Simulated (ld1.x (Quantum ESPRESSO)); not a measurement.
# Indium: generating and testing an ultrasoft potential

Do these settings give a usable potential? It is generated, then checked for transferability, scattering, ghosts and hardness.

The numbers are computed with ld1.x (Quantum ESPRESSO) 7.5 (PBEsol, scalar-relativistic, spin-unpolarised reference atom).

## (1) Settings

The settings as typed:

```json
{
 "element": "indium (In, Z = 49)",
 "type": "ultrasoft",
 "frozen core": "[Ar] 3d10",
 "valence charge": "21",
 "reference configuration": "4s2 4p6 4d10 5s2 5p1",
 "partial waves": "4s (bound): rcut 1.40, rcutus 1.50 bohr; 5s (bound): rcut 1.40, rcutus 1.50 bohr; 4p (bound): rcut 1.40, rcutus 1.55 bohr; 5p (bound): rcut 1.40, rcutus 1.55 bohr; 4d (bound): rcut 1.10, rcutus 1.50 bohr; 4d channel at 1.75 Ry: rcut 1.10, rcutus 1.50 bohr",
 "local potential": "all-electron potential smoothed inside 1.15 bohr (lloc = -2)",
 "core correction": "a·sin(br)/r model core inside 1.35 bohr",
 "augmentation charge": "built from norm-conserving waves at rcut, not smoothed further"
}
```

## (2) Generating the potential

Contents of In.in:

```
 &input
   title='In', zed=49., rel=1, dft='PBESOL', iswitch=3,
   config='[Kr] 4d10 5s2 5p1',
   nld=3, rlderiv=1.70, eminld=-11.0, emaxld=5.0, deld=0.04
 /
 &inputp
   pseudotype=3, tm=.true., lloc=-2, rcloc=1.15,
   nlcc=.true., rcore=1.35,
   file_pseudopw='In.UPF', file_wfcaegen='ae.wfc', file_wfcncgen='nc.wfc', file_beta='beta', file_chi='chi', file_wfcusgen='us.wfc'
 /
6
4S  1  0   2.00   0.00  1.40  1.50  0.0
5S  2  0   2.00   0.00  1.40  1.50  0.0
4P  2  1   6.00   0.00  1.40  1.55  0.0
5P  3  1   1.00   0.00  1.40  1.55  0.0
4D  3  2  10.00   0.00  1.10  1.50  0.0
4D  3  2   0.00   1.75  1.10  1.50  0.0
 &test
   configts(1)='4s2 4p6 4d10 5s2 5p1'
 /
```

The run is started by

```
$ ld1.x < In.in > In.out
```

The output, In.out (without the banner and most projector matrices):

```text
     Program LD1 v.7.5
     --------------------------- All-electron run ----------------------------

     In
     scalar relativistic calculation

     atomic number is 49.00
     dft =PBESOL   lsd =0 sic =0 latt =0  beta=0.20 tr2=1.0E-14
     Exchange-correlation= PBESOL
                           (   1   4  10   8   0   0   0)
     mesh =1241 r(mesh) = 100.30140 a.u. xmin = -7.00 dx = 0.01250
     1 Ry =  13.60569312 eV, c = 137.03599908

     n l     nl                  e(Ry)          e(Ha)          e(eV)
     1 0     1S 1( 2.00)     -2038.8152     -1019.4076    -27739.4935
     2 0     2S 1( 2.00)      -305.2883      -152.6441     -4153.6584
     2 1     2P 1( 6.00)      -274.0597      -137.0298     -3728.7720
     3 0     3S 1( 2.00)       -57.9122       -28.9561      -787.9358
     3 1     3P 1( 6.00)       -47.6874       -23.8437      -648.8199
     4 0     4S 1( 2.00)        -8.7835        -4.3917      -119.5056
     4 1     4P 1( 6.00)        -5.7343        -2.8671       -78.0186
     3 2     3D 1(10.00)       -31.8022       -15.9011      -432.6907
     4 2     4D 1(10.00)        -1.3664        -0.6832       -18.5910
     5 0     5S 1( 2.00)        -0.6067        -0.3034        -8.2552
     5 1     5P 1( 1.00)        -0.1851        -0.0926        -2.5184

     final scf error:  8.1E-15 reached in  27 iterations

     Etot =  -11757.921599 Ry,   -5878.960800 Ha, -159974.673041 eV

     Ekin =   12254.582321 Ry,    6127.291161 Ha,  166732.086414 eV
     Encl =  -28435.918271 Ry,  -14217.959136 Ha, -386890.377672 eV
     Eh   =    4736.999629 Ry,    2368.499814 Ha,   64450.163273 eV
     Exc  =    -313.585278 Ry,    -156.792639 Ha,   -4266.545055 eV

     normalization and overlap integrals

     [...]
     ------------------------ End of All-electron run ------------------------

     --------------------- Generating US pseudopotential ---------------------

      Generating local potential from pseudized AE potential:
      Matching radius rcloc =   1.1500
      Enforcing V''(0)=0 (lloc=-2)

      Local pseudo, rcloc= 1.142 Estimated cut-off energy=    24.42 Ry

      Computing core charge for nlcc:

       r > 1.36 : true rho core
       r < 1.36 : rho core = a sin(br)/r    a=   0.01  b=   2.16

      Integrated core pseudo-charge :   0.00

      Wfc   4S  rcut= 1.395  Using Troullier-Martins method
      Wfc-us  4S rcutus= 1.504  Estimated cut-off energy=    25.00 Ry

      Wfc   5S  rcut= 1.395  Using Troullier-Martins method
      Wfc-us  5S rcutus= 1.504  Estimated cut-off energy=    50.90 Ry

      Wfc   4P  rcut= 1.395  Using Troullier-Martins method
      Wfc-us  4P rcutus= 1.542  Estimated cut-off energy=    36.31 Ry

      Wfc   5P  rcut= 1.395  Using Troullier-Martins method
      Wfc-us  5P rcutus= 1.542  Estimated cut-off energy=    67.62 Ry

      Wfc   4D  rcut= 1.087  Using Troullier-Martins method
      Wfc-us  4D rcutus= 1.504  Estimated cut-off energy=    51.75 Ry

      Wfc   4D  rcut= 1.087  Using Troullier-Martins method
      Wfc-us  4D rcutus= 1.504  Estimated cut-off energy=    84.27 Ry

     ------------------- End of pseudopotential generation -------------------

     [... the all-electron block is printed once more ...]


     Computing logarithmic derivative in   1.69376

       Warning: n=2, l=0 expected 1 nodes, found 2
       Setting wfc to zero for this iteration
       (This warning will only be printed once per wavefunction)

       Zero norm: self consistency problem; state:  4 (l=  0, j=0.0)

       Warning: n=3, l=1 expected 1 nodes, found 2
       Setting wfc to zero for this iteration
       (This warning will only be printed once per wavefunction)

       Zero norm: self consistency problem; state:  5 (l=  1, j=0.0)

       Warning: n=1, l=0 expected 0 nodes, found 1
       Setting wfc to zero for this iteration
       (This warning will only be printed once per wavefunction)

       Warning: n=2, l=1 expected 0 nodes, found 1
       Setting wfc to zero for this iteration
       (This warning will only be printed once per wavefunction)

       Zero norm: self consistency problem; state:  4 (l=  0, j=0.0)
       Zero norm: self consistency problem; state:  5 (l=  1, j=0.0)

     [... 2 repeated lines left out ...]
       (This warning will only be printed once per wavefunction)

       Zero norm: self consistency problem; state:  4 (l=  0, j=0.0)
       Zero norm: self consistency problem; state:  5 (l=  1, j=0.0)
       Zero norm: self consistency problem; state:  4 (l=  0, j=0.0)
       Zero norm: self consistency problem; state:  5 (l=  1, j=0.0)
       Zero norm: self consistency problem; state:  4 (l=  0, j=0.0)
       Zero norm: self consistency problem; state:  5 (l=  1, j=0.0)
       Zero norm: self consistency problem; state:  4 (l=  0, j=0.0)
       Zero norm: self consistency problem; state:  5 (l=  1, j=0.0)
       Zero norm: self consistency problem; state:  4 (l=  0, j=0.0)
       Zero norm: self consistency problem; state:  5 (l=  1, j=0.0)
       Zero norm: self consistency problem; state:  4 (l=  0, j=0.0)
       Zero norm: self consistency problem; state:  5 (l=  1, j=0.0)
       Zero norm: self consistency problem; state:  4 (l=  0, j=0.0)
       Zero norm: self consistency problem; state:  5 (l=  1, j=0.0)
       Zero norm: self consistency problem; state:  4 (l=  0, j=0.0)
       Zero norm: self consistency problem; state:  5 (l=  1, j=0.0)
       Zero norm: self consistency problem; state:  4 (l=  0, j=0.0)
       Zero norm: self consistency problem; state:  5 (l=  1, j=0.0)
       Zero norm: self consistency problem; state:  4 (l=  0, j=0.0)
       Zero norm: self consistency problem; state:  5 (l=  1, j=0.0)
       Zero norm: self consistency problem; state:  4 (l=  0, j=0.0)
       Zero norm: self consistency problem; state:  5 (l=  1, j=0.0)
       Zero norm: self consistency problem; state:  4 (l=  0, j=0.0)
       Zero norm: self consistency problem; state:  5 (l=  1, j=0.0)
       Zero norm: self consistency problem; state:  4 (l=  0, j=0.0)
       Zero norm: self consistency problem; state:  5 (l=  1, j=0.0)
       Zero norm: self consistency problem; state:  4 (l=  0, j=0.0)
       Zero norm: self consistency problem; state:  5 (l=  1, j=0.0)
[... 286 lines left out ...]
       Zero norm: self consistency problem; state:  4 (l=  0, j=0.0)
       Zero norm: self consistency problem; state:  5 (l=  1, j=0.0)
       Zero norm: self consistency problem; state:  4 (l=  0, j=0.0)
       Zero norm: self consistency problem; state:  5 (l=  1, j=0.0)
       Zero norm: self consistency problem; state:  4 (l=  0, j=0.0)
       Zero norm: self consistency problem; state:  5 (l=  1, j=0.0)
       Zero norm: self consistency problem; state:  4 (l=  0, j=0.0)
       Zero norm: self consistency problem; state:  5 (l=  1, j=0.0)
       Zero norm: self consistency problem; state:  4 (l=  0, j=0.0)
       Zero norm: self consistency problem; state:  5 (l=  1, j=0.0)
       Zero norm: self consistency problem; state:  4 (l=  0, j=0.0)
       Zero norm: self consistency problem; state:  5 (l=  1, j=0.0)
       Zero norm: self consistency problem; state:  4 (l=  0, j=0.0)
       Zero norm: self consistency problem; state:  5 (l=  1, j=0.0)
       Zero norm: self consistency problem; state:  4 (l=  0, j=0.0)
       Zero norm: self consistency problem; state:  5 (l=  1, j=0.0)
       Zero norm: self consistency problem; state:  4 (l=  0, j=0.0)
       Zero norm: self consistency problem; state:  5 (l=  1, j=0.0)
       Zero norm: self consistency problem; state:  4 (l=  0, j=0.0)
       Zero norm: self consistency problem; state:  5 (l=  1, j=0.0)
       Zero norm: self consistency problem; state:  4 (l=  0, j=0.0)
       Zero norm: self consistency problem; state:  5 (l=  1, j=0.0)
       Zero norm: self consistency problem; state:  4 (l=  0, j=0.0)
       Zero norm: self consistency problem; state:  5 (l=  1, j=0.0)
       Zero norm: self consistency problem; state:  4 (l=  0, j=0.0)
       Zero norm: self consistency problem; state:  5 (l=  1, j=0.0)
       Zero norm: self consistency problem; state:  4 (l=  0, j=0.0)
       Zero norm: self consistency problem; state:  5 (l=  1, j=0.0)
       Zero norm: self consistency problem; state:  4 (l=  0, j=0.0)
       Zero norm: self consistency problem; state:  5 (l=  1, j=0.0)
       Zero norm: self consistency problem; state:  4 (l=  0, j=0.0)
       Zero norm: self consistency problem; state:  5 (l=  1, j=0.0)
       Zero norm: self consistency problem; state:  4 (l=  0, j=0.0)
       Zero norm: self consistency problem; state:  5 (l=  1, j=0.0)
       Zero norm: self consistency problem; state:  4 (l=  0, j=0.0)
       Zero norm: self consistency problem; state:  5 (l=  1, j=0.0)
       Zero norm: self consistency problem; state:  4 (l=  0, j=0.0)
       Zero norm: self consistency problem; state:  5 (l=  1, j=0.0)
       Zero norm: self consistency problem; state:  4 (l=  0, j=0.0)
       Zero norm: self consistency problem; state:  5 (l=  1, j=0.0)
       Zero norm: self consistency problem; state:  4 (l=  0, j=0.0)
       Zero norm: self consistency problem; state:  5 (l=  1, j=0.0)
       Zero norm: self consistency problem; state:  4 (l=  0, j=0.0)
       Zero norm: self consistency problem; state:  5 (l=  1, j=0.0)
       Zero norm: self consistency problem; state:  4 (l=  0, j=0.0)
       Zero norm: self consistency problem; state:  5 (l=  1, j=0.0)
       Zero norm: self consistency problem; state:  4 (l=  0, j=0.0)
       Zero norm: self consistency problem; state:  5 (l=  1, j=0.0)
       Zero norm: self consistency problem; state:  4 (l=  0, j=0.0)
       Zero norm: self consistency problem; state:  5 (l=  1, j=0.0)
       Zero norm: self consistency problem; state:  4 (l=  0, j=0.0)
       Zero norm: self consistency problem; state:  5 (l=  1, j=0.0)
       Zero norm: self consistency problem; state:  4 (l=  0, j=0.0)
       Zero norm: self consistency problem; state:  5 (l=  1, j=0.0)
       Zero norm: self consistency problem; state:  4 (l=  0, j=0.0)
       Zero norm: self consistency problem; state:  5 (l=  1, j=0.0)
       Zero norm: self consistency problem; state:  4 (l=  0, j=0.0)
       Zero norm: self consistency problem; state:  5 (l=  1, j=0.0)
       Zero norm: self consistency problem; state:  4 (l=  0, j=0.0)
       Zero norm: self consistency problem; state:  5 (l=  1, j=0.0)
       Zero norm: self consistency problem; state:  4 (l=  0, j=0.0)
       Zero norm: self consistency problem; state:  5 (l=  1, j=0.0)
       Zero norm: self consistency problem; state:  4 (l=  0, j=0.0)
       Zero norm: self consistency problem; state:  5 (l=  1, j=0.0)
       Zero norm: self consistency problem; state:  4 (l=  0, j=0.0)
       Zero norm: self consistency problem; state:  5 (l=  1, j=0.0)
       Zero norm: self consistency problem; state:  4 (l=  0, j=0.0)
       Zero norm: self consistency problem; state:  5 (l=  1, j=0.0)
       Zero norm: self consistency problem; state:  4 (l=  0, j=0.0)
       Zero norm: self consistency problem; state:  5 (l=  1, j=0.0)
       Zero norm: self consistency problem; state:  4 (l=  0, j=0.0)
       Zero norm: self consistency problem; state:  5 (l=  1, j=0.0)
       Zero norm: self consistency problem; state:  4 (l=  0, j=0.0)
       Zero norm: self consistency problem; state:  5 (l=  1, j=0.0)
       Zero norm: self consistency problem; state:  4 (l=  0, j=0.0)
       Zero norm: self consistency problem; state:  5 (l=  1, j=0.0)
       Zero norm: self consistency problem; state:  4 (l=  0, j=0.0)
       Zero norm: self consistency problem; state:  5 (l=  1, j=0.0)
       Zero norm: self consistency problem; state:  4 (l=  0, j=0.0)
       Zero norm: self consistency problem; state:  5 (l=  1, j=0.0)
       Zero norm: self consistency problem; state:  4 (l=  0, j=0.0)
       Zero norm: self consistency problem; state:  5 (l=  1, j=0.0)
     Message from routine run_pseudo:
     Warning: convergence not achieved
       Zero norm: self consistency problem; state:  4 (l=  0, j=0.0)
       Zero norm: self consistency problem; state:  5 (l=  1, j=0.0)
     Computing logarithmic derivative in   1.69376
     Computing the partial wave expansion
     R is outside the sphere for l=    0 j= 0.00
     R is outside the sphere for l=    0 j= 0.00
     R is outside the sphere for l=    1 j= 0.00
     R is outside the sphere for l=    1 j= 0.00
     R is outside the sphere for l=    2 j= 0.00
     R is outside the sphere for l=    2 j= 0.00

     ---------------------- Testing the pseudopotential ----------------------

     In
     scalar relativistic calculation

     atomic number is 49.00   valence charge is 21.00
     dft =PBESOL   lsd =0 sic =0 latt =0  beta=0.20 tr2=1.0E-14
     mesh =1241 r(mesh) = 100.30140 xmin = -7.00 dx = 0.01250

     n l     nl             e AE (Ry)        e PS (Ry)    De AE-PS (Ry)
     1 0     4S   1( 2.00)       -8.78350      -10.96938        2.18589  !
     2 1     4P   1( 6.00)       -5.73426       -7.91689        2.18263  !
     3 2     4D   1(10.00)       -1.36641       -3.51855        2.15214  !
     2 0     5S   1( 2.00)       -0.60675       -0.60675        0.00000
     3 1     5P   1( 1.00)       -0.18510       -0.18510        0.00000

     eps = 5.6E-11  iter =201

     Etot =  -11757.921599 Ry,   -5878.960800 Ha, -159974.673041 eV
     Etotps =  -378.082197 Ry,    -189.041098 Ha,   -5144.070347 eV

     Ekin =      99.913401 Ry,      49.956701 Ha,    1359.391076 eV
     Encl =    -754.527436 Ry,    -377.263718 Ha,  -10265.868743 eV
     Ehrt =     281.669519 Ry,     140.834760 Ha,    3832.309043 eV
     Ecxc =     -31.036557 Ry,     -15.518279 Ha,    -422.273872 eV
     (Ecc =      -0.000821 Ry,      -0.000410 Ha,      -0.011165 eV)
     Epseu=      25.898875 Ry,      12.949438 Ha,     352.372149 eV

     ---------------------- End of pseudopotential test ----------------------
```

Wall time 12 s (1 thread of Neoverse-V2, shared host). (Generation and the later configuration tests together.)

Partial waves on a coarse radial grid (AE all-electron, PS pseudo):

```csv
r (bohr),4s AE,4s PS
0.078,0.4589,0.2532
0.155,-0.0660,0.4931
0.232,-0.6609,0.7140
0.310,-0.6205,0.9099
0.388,-0.1782,1.0711
0.465,0.3450,1.1917
0.542,0.7832,1.2714
0.620,1.0814,1.3104
0.698,1.2353,1.3094
0.775,1.2744,1.2732
0.852,1.2348,1.2073
0.930,1.1452,1.1172
1.008,1.0297,1.0109
1.085,0.9064,0.8973
1.162,0.7845,0.7819
1.240,0.6687,0.6690
1.318,0.5640,0.5647
1.395,0.4727,0.4730
1.472,0.3936,0.3936
1.550,0.3251,0.3251
1.628,0.2673,0.2673
1.705,0.2194,0.2194
1.782,0.1796,0.1796
1.860,0.1462,0.1462
1.938,0.1188,0.1188
2.015,0.0965,0.0965
```

[end of part 1 of 2]
